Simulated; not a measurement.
# H started in the widest void in zincblende SiGe, 65 atoms, charge −1

Aim: the barrier for an atom's jump, from a relaxed start and a climbing-image band; single points by other levels frame it (PBEsol and HSE06).

All numbers are computed with an electronic-structure code (PAW, plane waves).

### 1 The system as built

65 atoms (32 Si, 32 Ge, 1 H); a = 11.079 Å, b = 11.079 Å, c = 11.079 Å, α = 90.00°, β = 90.00°, γ = 90.00°. All atoms were shaken off their sites by about 0.02 Å along each axis. Defect site 1: (0.500, 0.500, 0.750).

Plan of the steps: (2) PBEsol relaxation at the single k point (¼, ¼, ¼), on 1 × NVIDIA GB300 Max-Q with 8 threads of Arm Neoverse-V2; (3) HSE06 single point at the single k point (¼, ¼, ¼), on 1 × NVIDIA GB300 Max-Q with 8 threads of Arm Neoverse-V2; (4) PBEsol band at the single k point (¼, ¼, ¼), on 1 × NVIDIA GB300 Max-Q with 8 threads of Arm Neoverse-V2; (5) HSE06 single point at the single k point (¼, ¼, ¼), on 1 × NVIDIA GB300 Max-Q with 8 threads of Arm Neoverse-V2.

### 2 Relaxation of the positions (PBEsol)

in.yaml

```yaml
crystal:
  lattice:
    - [11.079496, 0.000000, 0.000000]
    - [0.000000, 11.079496, 0.000000]
    - [0.000000, 0.000000, 11.079496]
  atoms:
    - { symbol: Si, position: [0.000685, 0.997207, 0.001999] }
    - { symbol: Si, position: [0.997092, 0.000051, 0.499101] }
    - { symbol: Si, position: [0.998759, 0.502883, 0.999267] }
    - { symbol: Si, position: [0.001857, 0.499135, 0.498017] }
    - { symbol: Si, position: [0.499967, 0.998010, 0.999477] }
    - { symbol: Si, position: [0.501671, 0.998342, 0.498428] }
    - { symbol: Si, position: [0.502171, 0.501216, 0.999647] }
    - { symbol: Si, position: [0.498250, 0.502376, 0.499875] }
    - { symbol: Si, position: [0.249058, 0.250971, 0.001332] }
    - { symbol: Si, position: [0.254754, 0.249274, 0.496370] }
    - { symbol: Si, position: [0.248442, 0.751092, 0.003574] }
    - { symbol: Si, position: [0.253202, 0.751217, 0.497720] }
    - { symbol: Si, position: [0.751186, 0.249927, 0.997957] }
    - { symbol: Si, position: [0.748133, 0.247787, 0.500017] }
    - { symbol: Si, position: [0.753833, 0.748220, 0.999824] }
    - { symbol: Si, position: [0.747008, 0.752155, 0.499709] }
    - { symbol: Si, position: [0.251314, 0.000919, 0.250612] }
    - { symbol: Si, position: [0.250502, 0.003722, 0.750055] }
    - { symbol: Si, position: [0.250591, 0.500176, 0.248345] }
    - { symbol: Si, position: [0.247792, 0.500960, 0.749322] }
    - { symbol: Si, position: [0.750904, 0.999808, 0.248882] }
    - { symbol: Si, position: [0.748264, 0.000515, 0.749281] }
    - { symbol: Si, position: [0.747061, 0.499363, 0.252054] }
    - { symbol: Si, position: [0.753512, 0.498989, 0.749695] }
    - { symbol: Si, position: [0.996812, 0.246329, 0.249267] }
    - { symbol: Si, position: [0.998173, 0.247312, 0.749129] }
    - { symbol: Si, position: [0.004032, 0.750170, 0.250411] }
    - { symbol: Si, position: [0.001680, 0.751914, 0.751838] }
    - { symbol: Si, position: [0.501704, 0.246484, 0.250384] }
    - { symbol: Si, position: [0.500843, 0.249791, 0.751372] }
    - { symbol: Si, position: [0.500771, 0.748979, 0.250441] }
    - { symbol: Si, position: [0.497877, 0.749393, 0.751448] }
    - { symbol: Ge, position: [0.126066, 0.124290, 0.122191] }
    - { symbol: Ge, position: [0.121198, 0.123805, 0.621123] }
    - { symbol: Ge, position: [0.125106, 0.622609, 0.122550] }
    - { symbol: Ge, position: [0.126717, 0.626679, 0.623549] }
    - { symbol: Ge, position: [0.625156, 0.125284, 0.122974] }
    - { symbol: Ge, position: [0.625893, 0.124068, 0.622410] }
    - { symbol: Ge, position: [0.628363, 0.626852, 0.125484] }
    - { symbol: Ge, position: [0.625753, 0.623067, 0.626111] }
    - { symbol: Ge, position: [0.372745, 0.372236, 0.122649] }
    - { symbol: Ge, position: [0.374058, 0.372318, 0.623319] }
    - { symbol: Ge, position: [0.375792, 0.876129, 0.125226] }
    - { symbol: Ge, position: [0.375049, 0.876262, 0.619935] }
    - { symbol: Ge, position: [0.874009, 0.372715, 0.126666] }
    - { symbol: Ge, position: [0.875939, 0.374973, 0.626190] }
    - { symbol: Ge, position: [0.872878, 0.872166, 0.127757] }
    - { symbol: Ge, position: [0.873642, 0.875263, 0.623606] }
    - { symbol: Ge, position: [0.375400, 0.125367, 0.375335] }
    - { symbol: Ge, position: [0.373537, 0.127240, 0.875975] }
    - { symbol: Ge, position: [0.376587, 0.622890, 0.374512] }
    - { symbol: Ge, position: [0.377458, 0.625763, 0.874363] }
    - { symbol: Ge, position: [0.874259, 0.126063, 0.372407] }
    - { symbol: Ge, position: [0.876363, 0.123009, 0.876460] }
    - { symbol: Ge, position: [0.874231, 0.627528, 0.376520] }
    - { symbol: Ge, position: [0.873668, 0.626411, 0.876367] }
    - { symbol: Ge, position: [0.128255, 0.372752, 0.376059] }
    - { symbol: Ge, position: [0.122305, 0.374291, 0.875410] }
    - { symbol: Ge, position: [0.124246, 0.876544, 0.376709] }
    - { symbol: Ge, position: [0.124330, 0.873384, 0.874927] }
    - { symbol: Ge, position: [0.629708, 0.374861, 0.375439] }
    - { symbol: Ge, position: [0.624212, 0.377445, 0.875773] }
    - { symbol: Ge, position: [0.625419, 0.874694, 0.372788] }
    - { symbol: Ge, position: [0.623614, 0.874531, 0.873310] }
    - { symbol: H, position: [0.503259, 0.498711, 0.751845] }
  symmetry: { detect: false }
kpoints:
  mp_grid: { grid: [1, 1, 1], shift: [0.25, 0.25, 0.25] }
hamiltonian:
  xc: pbesol
total_charge: -1
scf:
  occupations: { method: fermi_dirac, width: 0.01 }
relax:
  f_tol: 0.03
  max_steps: 80
  escape_saddle: false
  adjacent_minimum: "off"
output:
  forces: true
  eigenvalues: true
  populations: true
  charged_corrections: { epsilon: 14 }
```

Run with:

```
> dft run in.yaml --threads 8 --pin off --max-ram 118750MiB --runs-dir r --events-out ev --progress --plain --backend cuda --devices 0,
```

The log of this run was not kept. Its report gave:

```csv
item,value
plane waves,26745
k points,1
bands,354
electrons,578
SCF iterations of the last step,6
free energy (eV),-156005.4596
E at zero smearing (eV),-156005.4596
Fermi energy (eV),7.724
largest force (eV/Å),0.012 on atom 24
monopole term (eV),0.132
```

It took 28 s on 1 × NVIDIA GB300 Max-Q with 8 threads of Arm Neoverse-V2, shared host; peak host memory 2 GiB.

Step by step:

```csv
accepted step,energy change (eV),largest force component (eV/Å),SCF cycles
1,0.000,0.960,7
2,-0.533,0.161,5
3,-0.576,0.098,6
4,-0.585,0.050,7
5,-0.590,0.041,7
6,-0.603,0.082,7
7,-0.643,0.140,5
8,-0.715,0.177,5
9,-0.811,0.204,5
10,-0.909,0.177,5
11,-0.993,0.109,5
12,-1.005,0.060,6
13,-1.011,0.044,6
14,-1.012,0.031,6
15,-1.013,0.018,5
16,-1.014,0.037,6
17,-1.016,0.051,6
18,-1.031,0.095,6
19,-1.047,0.157,5
20,-1.070,0.106,8
21,-1.073,0.073,5
22,-1.074,0.033,4
23,-1.075,0.008,6
```

Largest shifts, less the median shift:

```csv
atom,shift (Å),dx,dy,dz
H65,2.120,1.115,1.159,1.381
Si7,0.410,0.214,0.222,-0.269
Ge41,0.271,0.181,0.185,-0.080
Ge62,0.134,0.046,-0.121,-0.032
Ge52,0.122,-0.117,0.027,-0.018
Si29,0.097,-0.050,0.070,-0.046
Si9,0.094,0.074,0.049,0.033
Si24,0.076,-0.068,0.017,0.028
```

Distances from the placed atom H65:

```csv
atom,before (Å),after (Å),own shift (Å)
Si7,2.746,1.691,0.400
Si24,2.773,2.392,0.090
Si32,2.778,2.401,0.047
Ge62,2.342,2.639,0.155
Ge52,2.401,2.641,0.143
Si15,4.785,2.693,0.053
Ge40,2.383,2.803,0.050
Ge39,4.591,2.827,0.046
```

Spacing of the frontier levels at the single k point (¼, ¼, ¼): 0.98 eV (7.235 to 8.220 eV).

### 3 Single point with HSE06

in.yaml

```yaml
crystal:
  lattice:
    - [11.079496, 0.000000, 0.000000]
    - [0.000000, 11.079496, 0.000000]
    - [0.000000, 0.000000, 11.079496]
  atoms:
    - { symbol: Si, position: [0.000237, 0.999609, 0.998102] }
    - { symbol: Si, position: [0.997913, 0.997530, 0.498303] }
    - { symbol: Si, position: [0.998024, 0.497172, 0.997632] }
    - { symbol: Si, position: [0.999009, 0.497436, 0.496458] }
    - { symbol: Si, position: [0.497635, 0.997599, 0.997624] }
    - { symbol: Si, position: [0.497895, 0.998607, 0.496379] }
    - { symbol: Si, position: [0.519632, 0.519217, 0.973738] }
    - { symbol: Si, position: [0.498021, 0.497559, 0.496943] }
    - { symbol: Si, position: [0.253798, 0.253343, 0.002659] }
    - { symbol: Si, position: [0.248128, 0.247695, 0.497987] }
    - { symbol: Si, position: [0.243364, 0.747960, 0.999325] }
    - { symbol: Si, position: [0.249170, 0.748966, 0.499457] }
    - { symbol: Si, position: [0.748484, 0.242812, 0.999263] }
    - { symbol: Si, position: [0.749431, 0.248791, 0.499551] }
    - { symbol: Si, position: [0.749084, 0.748687, 0.000218] }
    - { symbol: Si, position: [0.746873, 0.746403, 0.497785] }
    - { symbol: Si, position: [0.248141, 0.998029, 0.247896] }
    - { symbol: Si, position: [0.248607, 0.997600, 0.747801] }
    - { symbol: Si, position: [0.251123, 0.494867, 0.244652] }
    - { symbol: Si, position: [0.245289, 0.496924, 0.747138] }
    - { symbol: Si, position: [0.748504, 0.997296, 0.248604] }
    - { symbol: Si, position: [0.747218, 0.996889, 0.748248] }
    - { symbol: Si, position: [0.747552, 0.496088, 0.249398] }
    - { symbol: Si, position: [0.745447, 0.498411, 0.750577] }
    - { symbol: Si, position: [0.998485, 0.247684, 0.247887] }
    - { symbol: Si, position: [0.997949, 0.248243, 0.747826] }
    - { symbol: Si, position: [0.997735, 0.748095, 0.248562] }
    - { symbol: Si, position: [0.997313, 0.746723, 0.748253] }
    - { symbol: Si, position: [0.495318, 0.250703, 0.244603] }
    - { symbol: Si, position: [0.497344, 0.244824, 0.747128] }
    - { symbol: Si, position: [0.496535, 0.747076, 0.249376] }
    - { symbol: Si, position: [0.498675, 0.745362, 0.750271] }
    - { symbol: Ge, position: [0.125905, 0.125438, 0.122337] }
    - { symbol: Ge, position: [0.123118, 0.122778, 0.623501] }
    - { symbol: Ge, position: [0.121897, 0.621329, 0.125299] }
    - { symbol: Ge, position: [0.122519, 0.623280, 0.621945] }
    - { symbol: Ge, position: [0.621802, 0.121460, 0.125290] }
    - { symbol: Ge, position: [0.623698, 0.122064, 0.621943] }
    - { symbol: Ge, position: [0.625455, 0.624992, 0.127809] }
    - { symbol: Ge, position: [0.622227, 0.621874, 0.623487] }
    - { symbol: Ge, position: [0.387230, 0.386835, 0.113788] }
    - { symbol: Ge, position: [0.373483, 0.373044, 0.623405] }
    - { symbol: Ge, position: [0.372443, 0.872034, 0.122556] }
    - { symbol: Ge, position: [0.376392, 0.873971, 0.624017] }
    - { symbol: Ge, position: [0.872450, 0.371957, 0.122550] }
    - { symbol: Ge, position: [0.874243, 0.376165, 0.624205] }
    - { symbol: Ge, position: [0.874807, 0.874400, 0.122492] }
    - { symbol: Ge, position: [0.872402, 0.871943, 0.622857] }
    - { symbol: Ge, position: [0.373715, 0.124249, 0.371744] }
    - { symbol: Ge, position: [0.371378, 0.123541, 0.874646] }
    - { symbol: Ge, position: [0.370922, 0.622212, 0.373331] }
    - { symbol: Ge, position: [0.364997, 0.626146, 0.871090] }
    - { symbol: Ge, position: [0.873108, 0.123238, 0.373645] }
    - { symbol: Ge, position: [0.874056, 0.121474, 0.872753] }
    - { symbol: Ge, position: [0.872952, 0.622580, 0.372894] }
    - { symbol: Ge, position: [0.872428, 0.622693, 0.874264] }
    - { symbol: Ge, position: [0.124639, 0.373274, 0.371785] }
    - { symbol: Ge, position: [0.123992, 0.370943, 0.874658] }
    - { symbol: Ge, position: [0.123608, 0.872716, 0.373636] }
    - { symbol: Ge, position: [0.122068, 0.873448, 0.872692] }
    - { symbol: Ge, position: [0.622663, 0.370455, 0.373332] }
    - { symbol: Ge, position: [0.626458, 0.364419, 0.871245] }
    - { symbol: Ge, position: [0.623018, 0.872453, 0.372895] }
    - { symbol: Ge, position: [0.623110, 0.872002, 0.874195] }
    - { symbol: H, position: [0.602002, 0.601281, 0.874858] }
  symmetry: { detect: false }
kpoints:
  mp_grid: { grid: [1, 1, 1], shift: [0.25, 0.25, 0.25] }
hamiltonian:
  xc: hse06
total_charge: -1
scf:
  occupations: { method: fermi_dirac, width: 0.01 }
output:
  forces: true
  eigenvalues: true
  populations: true
  charged_corrections: { epsilon: 14 }
  eigenstates: { kpoints: [[0.25, 0.25, 0.25]], e_range: [-6.0, 6.0], localisation: true }
```

Run with:

```
> dft run in.yaml --threads 8 --pin off --max-ram 118750MiB --runs-dir r --events-out ev --progress --plain --backend cuda --devices 0,
```

Only the run's report was kept, not its log:

```csv
item,value
plane waves,26745
k points,1
bands,354
electrons,578
SCF iterations,20
outer exchange loops,2
free energy (eV),-157834.4470
E at zero smearing (eV),-157834.4470
Fermi energy (eV),7.831
largest force (eV/Å),0.210 on atom 7
monopole term (eV),0.132
```

Wall time 33 s (1 × NVIDIA GB300 Max-Q with 8 threads of Arm Neoverse-V2, shared host); peak host memory 4.4 GiB.

Spacing of the frontier levels at the single k point (¼, ¼, ¼): 1.61 eV (7.027 to 8.641 eV).

Frontier states and how far they spread:

```csv
level (eV),spin,filling,atoms sharing it,main element,its share,largest atom
-0.37,both,2.00,41.6,Ge,0.46,–
-0.21,both,2.00,64.1,Ge,0.50,–
0.00,both,2.00,25.5,Ge,0.50,Ge41 (0.14)
1.61,both,0.00,62.2,Si,0.55,–
1.62,both,0.00,62.7,Si,0.55,–
1.75,both,0.00,54.7,Si,0.54,–
1.87,both,0.00,55.9,Si,0.53,–
2.05,both,0.00,63.8,Si,0.54,–
```

The largest force by HSE06 is 0.21 eV/Å, on Si7: the geometry is not this level's minimum.

(Continued in part 2 of 2.)
